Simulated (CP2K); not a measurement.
**TeCl2 (SMILES Cl[Te]Cl) at GFN0-xTB**

Aim: the energy difference between two shapes of TeCl2 at GFN0-xTB, from 2 runs. Input form: an ASE script.

The results are computed with CP2K 2026.2.

2 further runs of the same task are left out: 1 that didn't finish, 1 set aside as unsound or not needed.

**1. Starting point**

The species is TeCl2 (3 atoms), meant as a singlet with charge 0. As SMILES, `Cl[Te]Cl`. The shape comes from GFN2-xTB, which is rough for such elements, and wasn't checked as a minimum.

Bond lengths: Te1–Cl2 2.328 Å, Te1–Cl3 2.328 Å. Angles: Cl2–Te1–Cl3 96.2°.

**2. Energy and gradient at GFN0-xTB**

Input file calc.py:

```python
import numpy as np
from ase import Atoms
from ase.calculators.cp2k import CP2K

atoms = Atoms(['Te', 'Cl', 'Cl'],
              positions=[(0.005130, -0.007280, -1.036280),
                         (1.730460, -0.018030, 0.526920),
                         (-1.735590, 0.025320, 0.509370)])
atoms.set_cell([15.5, 12.0, 13.6])
atoms.center()
inp = """
&FORCE_EVAL
 METHOD QS
 &DFT
  CHARGE 0
  MULTIPLICITY 1
  ! Quickstep
  &QS
   METHOD XTB
   EPS_DEFAULT 1.0E-10
   &XTB
    GFN_TYPE 0
    CHECK_ATOMIC_CHARGES F
   &END XTB
  &END QS
  &POISSON
   PERIODIC NONE
   POISSON_SOLVER ANALYTIC
  &END POISSON
  ! self-consistent field
  &SCF
   SCF_GUESS ATOMIC
   EPS_SCF 1.0E-06
   MAX_SCF 150
   ADDED_MOS 2
   &DIAGONALIZATION
    ALGORITHM STANDARD
   &END DIAGONALIZATION
   &MIXING
    METHOD DIRECT_P_MIXING
    ALPHA 0.4
   &END MIXING
   &SMEAR ON
    METHOD FERMI_DIRAC
    ELECTRONIC_TEMPERATURE [K] 300
   &END SMEAR
  &END SCF
  &PRINT
   &MOMENTS
    PERIODIC F
    REFERENCE COM
    MAX_MOMENT 1
   &END MOMENTS
   &MO ON
    ENERGIES T
    OCCUPATION_NUMBERS T
    NDIGITS 6
    &EACH
     QS_SCF 0
    &END EACH
    ADD_LAST NUMERIC
   &END MO
   &HIRSHFELD OFF
   &END HIRSHFELD
  &END PRINT
 &END DFT
 ! structure
 &SUBSYS
 &END SUBSYS
&END FORCE_EVAL
"""
calculator = CP2K(command="cp2k.psmp -s", label="qs", inp=inp, basis_set=None, basis_set_file=None, potential_file=None, pseudo_potential=None, xc=None, cutoff=None, max_scf=None, charge=None, uks=False,
            force_eval_method=None, print_level="LOW", poisson_solver=None, stress_tensor=False)
atoms.calc = calculator
print("E / eV:", round(atoms.get_potential_energy(), 6))
forces = atoms.get_forces()
print(np.array2string(forces, precision=5, suppress_small=True))
print("largest force / (eV/A): %.4f" % np.linalg.norm(forces, axis=1).max())
```

Command:

```console
$ OMP_NUM_THREADS=1 python calc.py
```

Output:

```text
E / eV: -319.468395
[[-0.00145  0.00261  0.37208]
 [-0.00251 -0.00127 -0.18623]
 [ 0.00396 -0.00134 -0.18585]]
largest force / (eV/A): 0.3721
```

qs.out:

```text
CP2K| version string:                                       CP2K version 2026.2
 CP2K| Input file name                                                    qs.inp

[... 65 lines left out ...]
  Core Hamiltonian energy:                                    -11.73795473160486
[... 2 lines left out ...]
  Charge equilibration energy:                                 -0.00994607626063
[... 2 lines left out ...]
  Fermi energy:                                                -0.34188016703132
[... 4 lines left out ...]
 TB_DIPOLE| Ref. Point [Bohr]      14.65472479      11.32508599      12.42237537
[... 2 lines left out ...]
 TB_DIPOLE| Derivative [a.u.]       0.00000000       0.00000000       0.00000000
[... 37 lines left out ...]
 -------------------------------------------------------------------------------
```

Wall time 1.3 s (1 thread of Arm Neoverse N1, shared host); peak memory 0.14 GiB.

**3. The distorted shape at the same level**

Input file calc.py:

```python
import numpy as np
from ase import Atoms
from ase.calculators.cp2k import CP2K

atoms = Atoms(['Te', 'Cl', 'Cl'],
              positions=[(0.059921, -0.047915, -0.931178),
                         (1.749066, -0.051491, 0.626712),
                         (-1.715653, -0.030469, 0.529375)])
atoms.set_cell([15.5, 12.0, 13.6])
atoms.center()
template = """
&FORCE_EVAL
   METHOD QS
   &DFT
      CHARGE 0
      MULTIPLICITY 1
      &QS
         METHOD XTB
         EPS_DEFAULT 1.0E-10
         &XTB
            GFN_TYPE 0
            CHECK_ATOMIC_CHARGES F
         &END XTB
      &END QS
      &POISSON
         PERIODIC NONE
         POISSON_SOLVER ANALYTIC
      &END POISSON
      &SCF
         SCF_GUESS ATOMIC
         EPS_SCF 1.0E-06
         MAX_SCF 150
         ADDED_MOS 2
         &DIAGONALIZATION
            ALGORITHM STANDARD
         &END DIAGONALIZATION
         &MIXING
            METHOD DIRECT_P_MIXING
            ALPHA 0.4
         &END MIXING
         &SMEAR ON
            METHOD FERMI_DIRAC
            ELECTRONIC_TEMPERATURE [K] 300
         &END SMEAR
      &END SCF
      &PRINT
         &MOMENTS
            PERIODIC F
            REFERENCE COM
            MAX_MOMENT 1
         &END MOMENTS
         &MO ON
            ENERGIES T
            OCCUPATION_NUMBERS T
            NDIGITS 6
            &EACH
               QS_SCF 0
            &END EACH
            ADD_LAST NUMERIC
         &END MO
         &HIRSHFELD OFF
         &END HIRSHFELD
      &END PRINT
   &END DFT
   &SUBSYS
   &END SUBSYS
&END FORCE_EVAL
"""
cp2k = CP2K(command="cp2k.psmp -s", label="calc", inp=template, basis_set=None, basis_set_file=None, potential_file=None, pseudo_potential=None, xc=None, cutoff=None, max_scf=None, charge=None, uks=False,
            force_eval_method=None, print_level="LOW", poisson_solver=None, stress_tensor=False)
atoms.calc = cp2k
print("E / eV:", round(atoms.get_potential_energy(), 6))
forces = atoms.get_forces()
print(np.array2string(forces, precision=5, suppress_small=True))
print("largest force / (eV/A): %.4f" % np.linalg.norm(forces, axis=1).max())
```

Command:

```console
$ OMP_NUM_THREADS=1 python calc.py
```

Output:

```text
E / eV: -319.471934
[[-0.00426 -0.00095 -0.22152]
 [ 0.28908 -0.00124  0.12344]
 [-0.28482  0.0022   0.09808]]
largest force / (eV/A): 0.3143
```

calc.out:

```text
CP2K| version string:                                       CP2K version 2026.2
 CP2K| Input file name                                                  calc.inp

[... 65 lines left out ...]
  Core Hamiltonian energy:                                    -11.73992333866476
[... 2 lines left out ...]
  Charge equilibration energy:                                 -0.01006956775696
[... 2 lines left out ...]
  Fermi energy:                                                -0.33433183244307
[... 4 lines left out ...]
 TB_DIPOLE| Ref. Point [Bohr]      14.69787101      11.32993272      12.39687992
[... 2 lines left out ...]
 TB_DIPOLE| Derivative [a.u.]       0.00000000       0.00000000       0.00000000
[... 37 lines left out ...]
 -------------------------------------------------------------------------------
```

It took 1.3 s on 1 thread of Arm Neoverse N1, shared host; peak memory 0.14 GiB.

**4. What came out**

At GFN0-xTB:

| quantity | value |
| --- | --- |
| first shape: total energy | -11.74025 Eh |
| first shape: dipole moment (from atomic charges alone) | 1.25 D |
| first shape: HOMO energy | -10.64 eV |
| first shape: LUMO energy | -8.41 eV |
| first shape: HOMO–LUMO gap | 2.24 eV |
| first shape: dispersion energy | -2.10 kJ/mol |
| distorted shape: total energy | -11.74038 Eh |
| distorted shape: dipole moment (from atomic charges alone) | 1.04 D |
| distorted shape: HOMO energy | -10.57 eV |
| distorted shape: LUMO energy | -8.20 eV |
| distorted shape: HOMO–LUMO gap | 2.37 eV |
| distorted shape: dispersion energy | -2.10 kJ/mol |
| energy change with the atoms displaced | -0.004 eV |

In words: With the atoms displaced the energy falls by 0.00 eV (0.1 kcal/mol). The first shape isn't relaxed at this level, so the change isn't measured from a minimum. The dipole (first shape) comes from point charges on the atoms alone, without atomic dipoles, so it is partial. The dipole (distorted shape) comes from point charges on the atoms alone, without atomic dipoles, so it is partial.
